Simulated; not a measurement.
# AlC5: one candidate of a structure search, part 2 of 3

Aim: relax a trial structure of AlC5 and see where it ends.

DFT PBE, scalar-relativistic, plane waves, PAW. The steps go on from the part before.

## (4) Rough relaxation on the coarse mesh

Contents of input.yaml:

```yaml
crystal:
  lattice:
    - [-2.50302622, 2.50302622, 3.87637323]
    - [2.50302622, -2.50302622, 3.87637323]
    - [2.50302622, 2.50302622, -3.87637323]
  atoms:
    - { symbol: Al, position: [0.5, 0.5, 0.0] }
    - { symbol: C, position: [0.19491703, 0.19491703, 0.38983406] }
    - { symbol: C, position: [0.80508297, 0.80508297, 0.61016594] }
    - { symbol: C, position: [0.19491703, 0.80508297, 0.0] }
    - { symbol: C, position: [0.80508297, 0.19491703, 0.0] }
    - { symbol: C, position: [0.0, 0.0, 0.0] }
basis:
  ecutwfc: 420
kpoints:
  mp_grid: { grid: [6, 6, 6] }
hamiltonian:
  xc: pbe
scf:
  occupations: { method: gaussian, width: 0.1 }
  lower_state_search: "off"
output:
  forces: true
  stress: true
  eigenvalues: true
relax:
  adjacent_minimum: "off"
  f_tol: 0.04
  max_steps: 70
  cell: { stress_tol: 0.4 }
```

Launch:

```
dft run input.yaml --threads 1 --pin off --max-ram 2560MiB --backend cpu --events-out ev --progress --plain --runs-dir out
```

What it wrote:

```text
Warning: RAYON_NUM_THREADS=1 ignored (pool sized by the plan → 1); use --threads N
Engine: dft, aarch64-unknown-linux-gnu
Pseudopotentials: kind: paw
Pseudopotential: Al, paw, valence charge 3, recommended cutoff 420 eV (normal), Al.paw
Pseudopotential: C, paw, valence charge 4, recommended cutoff 420 eV (normal), C.paw
Functional definition: PBE
  parameter kappa = 0.804
  parameter beta = 0.06672455060314922
  exchange = pbe_x(kappa = kappa, mu = beta*pi^2/3)
  correlation = pbe_c(beta = beta)
Crystal: 6 atoms, lattice volume = 97.144 Å³
Basis set: ecut = 420 eV, 1905 PW (Γ), exchange–correlation on 72×72×72 points (8 copies of the dense FFT grid, shifted against one another)
Bands: 18, of which v1, the nominal top of the filled ones, is band 12 counted from 1 (11 counted from 0)
Symmetry: 16 space group operations
Space group: I4/mmm (ITA 139), of the structure as read, at distance tolerance 4.6e-5 Å
k-points: 30 of 216
Non-local potential: Al, projectors of the file, l = 0: 2, l = 1: 2, l = 2: 1
Non-local potential: C, projectors of the file, l = 0: 2, l = 1: 2, l = 2: 1
PAW form: soft (Blöchl's): semilocal exchange-correlation on the pseudo side does not see the compensation charge
PAW one-centre angular grid: Al, 110 points (default); XC on 64 Gauss nodes
PAW one-centre angular grid: C, 110 points (default); XC on 64 Gauss nodes
Initial density: superposition of atomic densities (neutral atoms: chi_scale 0, normalization atom), corrected by the library's trained network
Initial wavefunctions: pseudopotential atomic-orbital guess
Functional: x = pbe(κ = 0.804, μ = 0.2195149727645171), c = pbe(β = 0.06672455060314922)
SCF iter   1: F=—  HF=-1776.780912 eV  |F-HF|=—  |Δ(HF+E_count)|=         —  Δρ=1.92e-2  dr2=2.12e-1  ethr=1.77e-3  ⟨swp⟩=6.0  Hψ=3061  notcnv=0
preconditioner: auto → LDOS  [metal: Δε(μ)=0.046 eV  Ē_g=8.903 eV  σ=0.100 eV  W_gap=0.25  n_scr=14 (ndim 8)  ℏωp=17.3 eV  f_vac=0.039  D(μ)=1.92/eV (n_scr^D=14)  β→1.0]
SCF iter   2: F=—  HF=-1776.724813 eV  |F-HF|=—  |Δ(HF+E_count)|=   5.61e-2  Δρ=4.21e-3  dr2=1.76e-2  ethr=9.21e-4  ⟨swp⟩=2.0  Hψ=1282  notcnv=0  defer=35
SCF iter   3: F=—  HF=-1776.721781 eV  |F-HF|=—  |Δ(HF+E_count)|=   3.03e-3  Δρ=5.60e-4  dr2=2.96e-4  ethr=7.66e-5  ⟨swp⟩=2.0  Hψ=849  notcnv=0  defer=35
SCF iter   4: F=—  HF=-1776.721840 eV  |F-HF|=—  |Δ(HF+E_count)|=   5.86e-5  Δρ=1.66e-4  dr2=4.64e-5  ethr=1.29e-6  ⟨swp⟩=2.2  Hψ=848  notcnv=0  defer=35
SCF iter   5: F=—  HF=-1776.721853 eV  |F-HF|=—  |Δ(HF+E_count)|=   1.34e-5  Δρ=4.55e-5  dr2=2.55e-6  ethr=2.02e-7  ⟨swp⟩=2.4  Hψ=857  notcnv=0  defer=35
SCF iter   6: F=—  HF=-1776.721853 eV  |F-HF|=—  |Δ(HF+E_count)|=   8.58e-8  Δρ=8.03e-6  dr2=1.17e-7  ethr=1.11e-8  ⟨swp⟩=2.0  Hψ=755  notcnv=0  defer=35
SCF iter   7: F=-1776.721853 eV  HF=-1776.721853 eV  |F-HF|=3.28e-9  |Δ(HF+E_count)|=   2.33e-8  Δρ=1.29e-6  dr2=1.16e-9  ethr=4.35e-10  ⟨swp⟩=9.6  Hψ=2554  notcnv=0
SCF 1 converged in 7 iterations: F = -1776.721853 eV  dr2 = 1.16e-9
relax step   1: F+E_penalty+E_count = -1776.72185322 eV  Δ(F+E_penalty+E_count) = +0.000e0 eV  max|allowed force component| = 1.992e0 eV/Å  Δτ_max = 0.0000 Å  P = -4.205 GPa  Ω = 97.144 Å³  (7 SCF iters, dr2 threshold 1.00e-7 eV, accepted)
Crystal: 6 atoms, lattice volume = 89.999 Å³
Basis set: ecut = 420 eV, 1785 PW (Γ), exchange–correlation on 72×72×72 points (8 copies of the dense FFT grid, shifted against one another)
Initial density: handed on by an earlier stage of this run
Initial wavefunctions: those handed on with the density
iter 1 solved again at ethr=9.80e-4 eV; its pass at ethr=3.10e-3 eV (dr2=2.25e-1 eV) is discarded
SCF iter   1: F=—  HF=-1777.601766 eV  |F-HF|=—  |Δ(HF+E_count)|=         —  Δρ=1.39e-2  dr2=2.48e-1  ethr=9.80e-4  ⟨swp⟩=1.6  Hψ=3806  notcnv=0
eigensolver tolerance schedule calibrated: the retry pair's looser diagonalisation under-reported the residual by θ = 0.09 (0.19/decade); ethr = c·dr2/N_el runs at the constant in force after the calibration composes with the one it found (an armed cap, an earlier calibration), c = 2.9e-2
preconditioner: auto → LDOS  [metal: Δε(μ)=0.024 eV  Ē_g=9.199 eV  σ=0.100 eV  W_gap=0.13  n_scr=14 (ndim 8)  ℏωp=17.9 eV  f_vac=0.025  D(μ)=2.91/eV (n_scr^D=14)  β→1.0]
SCF iter   2: F=—  HF=-1777.527959 eV  |F-HF|=—  |Δ(HF+E_count)|=   7.38e-2  Δρ=6.43e-3  dr2=3.31e-2  ethr=3.13e-4  ⟨swp⟩=3.0  Hψ=1249  notcnv=0
SCF iter   3: F=—  HF=-1777.522998 eV  |F-HF|=—  |Δ(HF+E_count)|=   4.96e-3  Δρ=8.53e-4  dr2=1.03e-3  ethr=4.17e-5  ⟨swp⟩=2.2  Hψ=1198  notcnv=0  defer=15
SCF iter   4: F=—  HF=-1777.523122 eV  |F-HF|=—  |Δ(HF+E_count)|=   1.24e-4  Δρ=1.97e-4  dr2=5.11e-5  ethr=1.30e-6  ⟨swp⟩=2.1  Hψ=835  notcnv=0  defer=15
SCF iter   5: F=-1777.523151 eV  HF=-1777.523150 eV  |F-HF|=3.20e-7  |Δ(HF+E_count)|=   2.78e-5  Δρ=2.48e-5  dr2=4.30e-7  ethr=7.56e-10  ⟨swp⟩=7.6  Hψ=3267  notcnv=0
SCF 2 converged in 5 iterations: F = -1777.523151 eV  dr2 = 4.30e-7
relax step   2: F+E_penalty+E_count = -1777.52315053 eV  Δ(F+E_penalty+E_count) = -8.013e-1 eV  max|allowed force component| = 9.193e-1 eV/Å  Δτ_max = 0.0656 Å  P = -2.402 GPa  Ω = 89.999 Å³  energy of the carried Pulay correction = +1.133e-2 eV  (5 SCF iters, dr2 threshold 6.00e-7 eV, accepted)
Crystal: 6 atoms, lattice volume = 84.906 Å³
Basis set: ecut = 420 eV, 1669 PW (Γ), exchange–correlation on 72×72×72 points (8 copies of the dense FFT grid, shifted against one another)
iter 1 solved again at ethr=1.29e-3 eV; its pass at ethr=3.10e-3 eV (dr2=2.97e-1 eV) is discarded
SCF iter   1: F=—  HF=-1777.689225 eV  |F-HF|=—  |Δ(HF+E_count)|=         —  Δρ=1.61e-2  dr2=3.22e-1  ethr=1.29e-3  ⟨swp⟩=1.0  Hψ=3745  notcnv=0
preconditioner: auto → LDOS  [metal: Δε(μ)=0.068 eV  Ē_g=9.518 eV  σ=0.100 eV  W_gap=0.34  n_scr=14 (ndim 8)  ℏωp=18.5 eV  f_vac=0.030  D(μ)=3.41/eV (n_scr^D=22)  β→1.0]
SCF iter   2: F=—  HF=-1777.576775 eV  |F-HF|=—  |Δ(HF+E_count)|=   1.12e-1  Δρ=7.67e-3  dr2=3.39e-2  ethr=1.29e-3  ⟨swp⟩=2.3  Hψ=991  notcnv=0
SCF iter   3: F=—  HF=-1777.576054 eV  |F-HF|=—  |Δ(HF+E_count)|=   7.22e-4  Δρ=1.40e-3  dr2=2.47e-3  ethr=1.48e-4  ⟨swp⟩=2.1  Hψ=1073  notcnv=0  defer=21
SCF iter   4: F=—  HF=-1777.576187 eV  |F-HF|=—  |Δ(HF+E_count)|=   1.34e-4  Δρ=3.88e-4  dr2=1.67e-4  ethr=1.08e-5  ⟨swp⟩=2.5  Hψ=811  notcnv=0  defer=21
SCF iter   5: F=—  HF=-1777.576199 eV  |F-HF|=—  |Δ(HF+E_count)|=   1.16e-5  Δρ=5.62e-5  dr2=1.60e-6  ethr=7.28e-7  ⟨swp⟩=2.0  Hψ=750  notcnv=0  defer=21
SCF iter   6: F=-1777.576200 eV  HF=-1777.576200 eV  |F-HF|=6.75e-8  |Δ(HF+E_count)|=   9.98e-7  Δρ=1.73e-5  dr2=1.81e-7  ethr=2.61e-9  ⟨swp⟩=8.7  Hψ=2768  notcnv=0
SCF 3 converged in 6 iterations: F = -1777.576200 eV  dr2 = 1.81e-7
relax step   3: F+E_penalty+E_count = -1777.57619985 eV  Δ(F+E_penalty+E_count) = -5.305e-2 eV  max|allowed force component| = 5.222e-1 eV/Å  Δτ_max = 0.0602 Å  P = +4.928 GPa  Ω = 84.906 Å³  energy of the carried Pulay correction = +1.996e-2 eV  (6 SCF iters, dr2 threshold 6.00e-7 eV, accepted)
Crystal: 6 atoms, lattice volume = 88.292 Å³
Basis set: ecut = 420 eV, 1709 PW (Γ), exchange–correlation on 72×72×72 points (8 copies of the dense FFT grid, shifted against one another)
iter 1 solved again at ethr=2.91e-4 eV; its pass at ethr=3.10e-3 eV (dr2=6.69e-2 eV) is discarded
SCF iter   1: F=—  HF=-1777.689856 eV  |F-HF|=—  |Δ(HF+E_count)|=         —  Δρ=7.97e-3  dr2=7.10e-2  ethr=2.91e-4  ⟨swp⟩=1.0  Hψ=3638  notcnv=0
preconditioner: auto → LDOS  [metal: Δε(μ)=0.022 eV  Ē_g=9.205 eV  σ=0.100 eV  W_gap=0.12  n_scr=14 (ndim 8)  ℏωp=18.1 eV  f_vac=0.045  D(μ)=2.81/eV (n_scr^D=14)  β→1.0]
SCF iter   2: F=—  HF=-1777.664022 eV  |F-HF|=—  |Δ(HF+E_count)|=   2.58e-2  Δρ=4.20e-3  dr2=1.50e-2  ethr=2.91e-4  ⟨swp⟩=2.0  Hψ=990  notcnv=0
SCF iter   3: F=—  HF=-1777.660995 eV  |F-HF|=—  |Δ(HF+E_count)|=   3.03e-3  Δρ=7.28e-4  dr2=4.25e-4  ethr=6.52e-5  ⟨swp⟩=2.2  Hψ=952  notcnv=0
SCF iter   4: F=—  HF=-1777.661087 eV  |F-HF|=—  |Δ(HF+E_count)|=   9.13e-5  Δρ=1.47e-4  dr2=2.65e-5  ethr=1.85e-6  ⟨swp⟩=2.4  Hψ=829  notcnv=0
SCF iter   5: F=-1777.661102 eV  HF=-1777.661101 eV  |F-HF|=4.91e-7  |Δ(HF+E_count)|=   1.47e-5  Δρ=2.46e-5  dr2=4.51e-7  ethr=2.61e-9  ⟨swp⟩=7.5  Hψ=3196  notcnv=0
SCF 4 converged in 5 iterations: F = -1777.661102 eV  dr2 = 4.51e-7
relax step   4: F+E_penalty+E_count = -1777.66110191 eV  Δ(F+E_penalty+E_count) = -8.490e-2 eV  max|allowed force component| = 2.124e-1 eV/Å  Δτ_max = 0.0175 Å  P = -1.026 GPa  Ω = 88.292 Å³  energy of the carried Pulay correction = +1.417e-2 eV  (5 SCF iters, dr2 threshold 6.00e-7 eV, accepted)
Crystal: 6 atoms, lattice volume = 88.312 Å³
Basis set: ecut = 420 eV, 1717 PW (Γ), exchange–correlation on 72×72×72 points (8 copies of the dense FFT grid, shifted against one another)
iter 1 solved again at ethr=1.63e-5 eV; its pass at ethr=3.10e-3 eV (dr2=3.74e-3 eV) is discarded
SCF iter   1: F=—  HF=-1777.669033 eV  |F-HF|=—  |Δ(HF+E_count)|=         —  Δρ=2.20e-3  dr2=3.81e-3  ethr=1.63e-5  ⟨swp⟩=1.0  Hψ=3504  notcnv=0
preconditioner: auto → LDOS  [metal: Δε(μ)=0.010 eV  Ē_g=9.312 eV  σ=0.100 eV  W_gap=0.06  n_scr=14 (ndim 8)  ℏωp=18.1 eV  f_vac=0.041  D(μ)=3.26/eV (n_scr^D=22)  β→1.0]
SCF iter   2: F=—  HF=-1777.667934 eV  |F-HF|=—  |Δ(HF+E_count)|=   1.10e-3  Δρ=6.20e-4  dr2=3.44e-4  ethr=1.63e-5  ⟨swp⟩=2.0  Hψ=856  notcnv=0
SCF iter   3: F=—  HF=-1777.667907 eV  |F-HF|=—  |Δ(HF+E_count)|=   2.68e-5  Δρ=2.78e-4  dr2=4.35e-5  ethr=1.49e-6  ⟨swp⟩=2.0  Hψ=783  notcnv=0
SCF iter   4: F=—  HF=-1777.667904 eV  |F-HF|=—  |Δ(HF+E_count)|=   3.08e-6  Δρ=8.42e-5  dr2=4.97e-6  ethr=1.89e-7  ⟨swp⟩=2.2  Hψ=820  notcnv=0
SCF iter   5: F=-1777.667903 eV  HF=-1777.667903 eV  |F-HF|=1.22e-7  |Δ(HF+E_count)|=   4.64e-7  Δρ=2.24e-5  dr2=3.60e-7  ethr=2.61e-9  ⟨swp⟩=7.1  Hψ=2673  notcnv=0
SCF 5 converged in 5 iterations: F = -1777.667903 eV  dr2 = 3.60e-7
relax step   5: F+E_penalty+E_count = -1777.66790330 eV  Δ(F+E_penalty+E_count) = -6.801e-3 eV  max|allowed force component| = 1.287e-2 eV/Å  Δτ_max = 0.0051 Å  P = +0.144 GPa  Ω = 88.312 Å³  energy of the carried Pulay correction = +1.414e-2 eV  (5 SCF iters, dr2 threshold 6.00e-7 eV, accepted)
Crystal: 6 atoms, lattice volume = 88.803 Å³
Basis set: ecut = 420 eV, 1733 PW (Γ), exchange–correlation on 72×72×72 points (8 copies of the dense FFT grid, shifted against one another)
iter 1 solved again at ethr=1.14e-6 eV; its pass at ethr=3.10e-3 eV (dr2=2.63e-4 eV) is discarded
SCF iter   1: F=—  HF=-1777.667586 eV  |F-HF|=—  |Δ(HF+E_count)|=         —  Δρ=4.16e-4  dr2=1.87e-4  ethr=1.14e-6  ⟨swp⟩=2.2  Hψ=3578  notcnv=0
preconditioner: auto → LDOS  [metal: Δε(μ)=0.011 eV  Ē_g=9.308 eV  σ=0.100 eV  W_gap=0.06  n_scr=14 (ndim 8)  ℏωp=18.1 eV  f_vac=0.045  D(μ)=3.20/eV (n_scr^D=22)  β→1.0]
SCF iter   2: F=—  HF=-1777.667580 eV  |F-HF|=—  |Δ(HF+E_count)|=   5.95e-6  Δρ=1.13e-4  dr2=3.87e-6  ethr=8.13e-7  ⟨swp⟩=2.0  Hψ=868  notcnv=0
SCF iter   3: F=—  HF=-1777.667593 eV  |F-HF|=—  |Δ(HF+E_count)|=   1.34e-5  Δρ=1.54e-5  dr2=3.51e-7  ethr=1.68e-8  ⟨swp⟩=2.0  Hψ=815  notcnv=0
SCF iter   4: F=—  HF=-1777.667593 eV  |F-HF|=—  |Δ(HF+E_count)|=   3.07e-8  Δρ=3.66e-6  dr2=1.09e-8  ethr=1.53e-9  ⟨swp⟩=2.0  Hψ=860  notcnv=0
SCF iter   5: F=-1777.667593 eV  HF=-1777.667593 eV  |F-HF|=3.01e-10  |Δ(HF+E_count)|=   6.36e-9  Δρ=1.16e-6  dr2=7.30e-10  ethr=1.67e-11  ⟨swp⟩=5.1  Hψ=1893  notcnv=0
SCF 6 converged in 5 iterations: F = -1777.667593 eV  dr2 = 7.30e-10
relax step   6: F+E_penalty+E_count = -1777.66759316 eV  Δ(F+E_penalty+E_count) = +3.101e-4 eV  max|allowed force component| = 7.364e-3 eV/Å  Δτ_max = 0.0002 Å  P = +0.107 GPa  Ω = 88.803 Å³  energy of the carried Pulay correction = +1.332e-2 eV  (5 SCF iters, accepted)
Initial wavefunctions: pseudopotential atomic-orbital guess (no wavefunctions were taken with the density)
iter 1 solved again at ethr=7.53e-8 eV; its pass at ethr=3.10e-3 eV (dr2=1.73e-5 eV) is discarded
SCF iter   1: F=—  HF=-1777.662429 eV  |F-HF|=—  |Δ(HF+E_count)|=         —  Δρ=2.32e-4  dr2=5.30e-6  ethr=7.53e-8  ⟨swp⟩=3.9  Hψ=4674  notcnv=0
preconditioner: auto → LDOS  [metal: Δε(μ)=0.011 eV  Ē_g=9.309 eV  σ=0.100 eV  W_gap=0.06  n_scr=14 (ndim 8)  ℏωp=18.1 eV  f_vac=0.045  D(μ)=3.19/eV (n_scr^D=22)  β→1.0]
SCF iter   2: F=—  HF=-1777.662469 eV  |F-HF|=—  |Δ(HF+E_count)|=   4.04e-5  Δρ=1.50e-5  dr2=9.48e-8  ethr=2.30e-8  ⟨swp⟩=2.0  Hψ=887  notcnv=0
SCF iter   3: F=—  HF=-1777.662470 eV  |F-HF|=—  |Δ(HF+E_count)|=   6.17e-7  Δρ=2.66e-6  dr2=2.48e-9  ethr=1.67e-11  ⟨swp⟩=7.3  Hψ=2584  notcnv=0
SCF iter   4: F=-1777.662470 eV  HF=-1777.662470 eV  |F-HF|=6.23e-11  |Δ(HF+E_count)|=   1.34e-9  Δρ=4.61e-7  dr2=1.10e-10  ethr=1.08e-11  ⟨swp⟩=2.6  Hψ=1964  notcnv=0
SCF 7 converged in 4 iterations: F = -1777.662470 eV  dr2 = 1.10e-10
relax step   7: F+E_penalty+E_count = -1777.66246958 eV  Δ(F+E_penalty+E_count) = +5.124e-3 eV  max|allowed force component| = 7.081e-3 eV/Å  Δτ_max = 0.0000 Å  P = +0.020 GPa  Ω = 88.803 Å³  stress off target by 2.19e-1 GPa  SCF on the basis re-selected at this cell (its energy is not comparable with the rows above)  (4 SCF iters)
basis re-selected at this cell: Δ(F+E_penalty+E_count) = +5.124e-3 eV, ΔP = -0.087 GPa vs the last step (what re-selecting the basis moved, of the pressure what is left beyond the Pulay correction that the steps carried, after the strain that the cell walked since its last selection, with what the two solves' SCF thresholds leave and, on support functions, any second-order correction that the steps lacked; it is no measure of the basis error at this ecutwfc). This SCF's stress stands 2.19e-1 GPa from its target on what of the cell is left free (relax.cell.stress_tol is 4.00e-1 GPa) and its largest allowed force component is 7.08e-3 eV/Å (relax.f_tol is 4.00e-2 eV/Å): within both
SCF converged after 4 iterations
Free energy (F): -1777.662470 eV
Harris-Foulkes:  -1777.662470 eV  (|F-HF|=6.23e-11)
Internal energy: -1777.646512 eV  (E = F + TS)
E sigma→0 (E₀):  -1777.654491 eV
Entropy (-TS):   -0.015957 eV (-2.660 meV/atom)
Fermi energy:    3.498684 eV
--- Per-component energies (eV) ---
  E_band       = -99.883015
  E_kinetic    = 451.199979
  E_local      = -1013.348244  (includes V_loc(G=0)·N_el)
  E_nonlocal   = 148.369772
  E_hartree    = 331.502189
  E_xc         = -272.429041
  E_vxc        = -316.224184  (∫ρ·V_xc dr)
  E_paw        = -960.340800  (= ΣΔE_a)
  E_vpaw       = -32.884785  (= ΣTr[D̂ρ^β])
  E_aug_tail   = 0.000024  (compensation charges beyond the density's cutoff)
  E_ewald      = -462.600391
  E_smearing   = -0.015957  (= −TS)
  E_closure    = 0.000000  (closes the sum)
  Σ components = -1777.662470   (vs F -1777.662470, Δ=0.00e0)
--- Forces (eV/Å), atoms counted from 1 ---
  atom   1  Al    -0.00000000    -0.00000000     0.00000000
  atom   2  C      0.00708078     0.00708078     0.00000000
  atom   3  C     -0.00708078    -0.00708078     0.00000000
  atom   4  C     -0.00708078     0.00708078     0.00000000
  atom   5  C      0.00708078    -0.00708078     0.00000000
  atom   6  C      0.00000000     0.00000000     0.00000000
  max |Σ_I F_I| component: 2.60e-18 eV/Å
--- Stress (GPa, compression-positive) ---
       -0.079636       0.000000      -0.000000
        0.000000      -0.079636      -0.000000
        0.000000      -0.000000       0.218563
  P = ⅓ Tr σ = 0.0198 GPa (0.198 kbar)
--- Band table (eV; the first three rows and the last of 30) ---
  k-point 0: bands = ["-16.3230", "-10.5649", "-10.5649", "-6.4090", "-3.0934", "-2.7319", "-2.6287", "-2.6287", "-2.2020", "2.2082", "2.2082", "4.6788", "5.4409", "5.4409", "5.6273", "6.3685", "6.4495", "8.0470"]
  k-point 1: bands = ["-16.2849", "-10.7075", "-10.6483", "-5.9991", "-3.9794", "-3.0562", "-2.8880", "-1.5244", "-1.3447", "1.8634", "2.0446", "4.7769", "4.8178", "5.1781", "5.7663", "6.0375", "6.9443", "8.7550"]
  k-point 2: bands = ["-16.2108", "-10.8838", "-10.8069", "-6.1037", "-3.7664", "-3.0058", "-2.8007", "-1.1243", "-0.1706", "1.7496", "1.8458", "3.7580", "3.9770", "4.0897", "5.0955", "7.1460", "7.7472", "8.0110"]
  k-point 29: bands = ["-16.2968", "-10.5933", "-10.5933", "-6.2933", "-3.6467", "-2.6998", "-2.6998", "-2.6524", "-2.3083", "2.8862", "2.8862", "4.2572", "5.2428", "5.4883", "5.4883", "6.3588", "6.8770", "9.4148"]
--- Relaxed structure (6 steps of the walk, 6 accepted, 1 SCFs on fresh bases) ---
  F+E_penalty+E_count = -1777.66246958 eV   max|allowed force component| = 7.081e-3 eV/Å   (the final SCF, on the basis selected at the relaxed cell)
  cell:  # Å, volume = 88.8032 Å³
    - [-2.365724093561295, 2.365724093561295, 3.9667995133749354]
    - [2.365724093561295, -2.365724093561295, 3.9667995133749354]
    - [2.365724093561295, 2.365724093561295, -3.9667995133749354]
  atoms:
    - { symbol: Al, position: [0.49999999999999994, 0.49999999999999994, 6.939528705787311e-19] }
    - { symbol: C, position: [0.20951556631236054, 0.20951556631236054, 0.4190311326247211] }
    - { symbol: C, position: [0.7904844336876393, 0.7904844336876393, 0.5809688673752788] }
    - { symbol: C, position: [0.2095155663123605, 0.7904844336876393, 0.0] }
    - { symbol: C, position: [0.7904844336876393, 0.2095155663123605, 0.0] }
    - { symbol: C, position: [4.633872549313083e-19, 2.3056561564741723e-19, 6.939528705787255e-19] }
```

Wall time 26 s (1 thread of Arm Neoverse V1, shared host); peak memory 0.36 GiB.

Relaxation path:

| step | E - E(step 1) (eV/cell) | largest force component (eV/Å) | pressure (GPa) | volume (Å³) |
| --- | --- | --- | --- | --- |
| 1 | 0.0000 | 1.9915 | -4.20 | 97.14 |
| 2 | -0.8013 | 0.9193 | -2.40 | 90.00 |
| 3 | -0.8543 | 0.5222 | 4.93 | 84.91 |
| 4 | -0.9392 | 0.2124 | -1.03 | 88.29 |
| 5 | -0.9461 | 0.0129 | 0.14 | 88.31 |
| 6 | -0.9457 | 0.0074 | 0.11 | 88.80 |
| 7 | -0.9406 | 0.0071 | 0.02 | 88.80 |

Step 1 is the start. Step 7 repeats the geometry before it on a plane-wave basis chosen anew for that cell, so its energy need not be comparable with the rows above.

Lengths and angles in the start's conventional setting:

|  | before | after | change |
| --- | --- | --- | --- |
| a (Å) | 5.006 | 4.731 | -5.5 % |
| b (Å) | 5.006 | 4.731 | -5.5 % |
| c (Å) | 7.753 | 7.934 | +2.3 % |
| volume (Å³/atom) | 16.19 | 14.80 | -8.6 % |
| shortest distance (Å) | 1.380 | 1.402 | +1.6 % |
| space group (0.01 Å) | I4/mmm | I4/mmm | same |

The run keeps the 16 symmetry operations of the start, so it could not have lowered the symmetry.

## (5) Spin check on a coarse mesh

Contents of input.yaml:

```yaml
crystal:
  lattice:
    - [-2.3657240936, 2.3657240936, 3.9667995134]
    - [2.3657240936, -2.3657240936, 3.9667995134]
    - [2.3657240936, 2.3657240936, -3.9667995134]
  atoms:
    - { symbol: Al, position: [0.5, 0.5, 0.0] }
    - { symbol: C, position: [0.2095155663, 0.2095155663, 0.4190311326], spin: 1.0 }
    - { symbol: C, position: [0.7904844337, 0.7904844337, 0.5809688674], spin: 1.0 }
    - { symbol: C, position: [0.2095155663, 0.7904844337, 0.0], spin: 1.0 }
    - { symbol: C, position: [0.7904844337, 0.2095155663, 0.0], spin: 1.0 }
    - { symbol: C, position: [0.0, 0.0, 0.0], spin: 1.0 }
basis:
  ecutwfc: 420
kpoints:
  mp_grid: { grid: [6, 6, 6] }
hamiltonian:
  xc: pbe
scf:
  occupations: { method: gaussian, width: 0.1 }
  lower_state_search: "off"
output:
  forces: true
  stress: true
  eigenvalues: true
  populations: true
magnetization:
  spin_polarized: true
```

Launch:

```
dft run input.yaml --threads 1 --pin off --max-ram 2560MiB --backend cpu --events-out ev --progress --plain --runs-dir out
```

What it wrote, cut to the lines that bear on the results:

```text
[...]
SCF converged after 18 iterations
Magnetization: -0.0000 μB (11.5000 up, 11.5000 down)
Absolute magnetization: 0.0000 μB (∫|ρ↑−ρ↓|, with the PAW one-centre terms)
Spin contamination: 0.0000 ħ² per cell (⟨S²⟩ above its minimum at these occupations)
[...]
--- Löwdin populations: 6 sites ---
  site symbol       q [e]    m [muB]
     0     Al      2.1086     0.0000
     1      C      4.1850    -0.0000
     2      C      4.1850    -0.0000
     3      C      4.1850    -0.0000
     4      C      4.1850    -0.0000
     5      C      3.8726     0.0000
  spilling = 0.012130 (of n_electrons = 23.000000)
```

Wall time 14 s (1 thread of Arm Neoverse V1, shared host); peak memory 0.38 GiB.

By site:

| atom | Löwdin electrons |
| --- | --- |
| Al1 | 2.11 |
| C2 | 4.18 |
| C3 | 4.18 |
| C4 | 4.18 |
| C5 | 4.18 |
| C6 | 3.87 |

The Löwdin counts miss 0.28 of the 23 electrons, which the atomic orbitals do not span, so they are no charges.

The same cell is solved with trial moments on C. The largest site moment that stays is 0.00 μB and the cell's total 0.00 μB. The workflow keeps spin only above 0.25 μB on a site, so the next run goes without spin.

(Continued in part 3 of 3.)
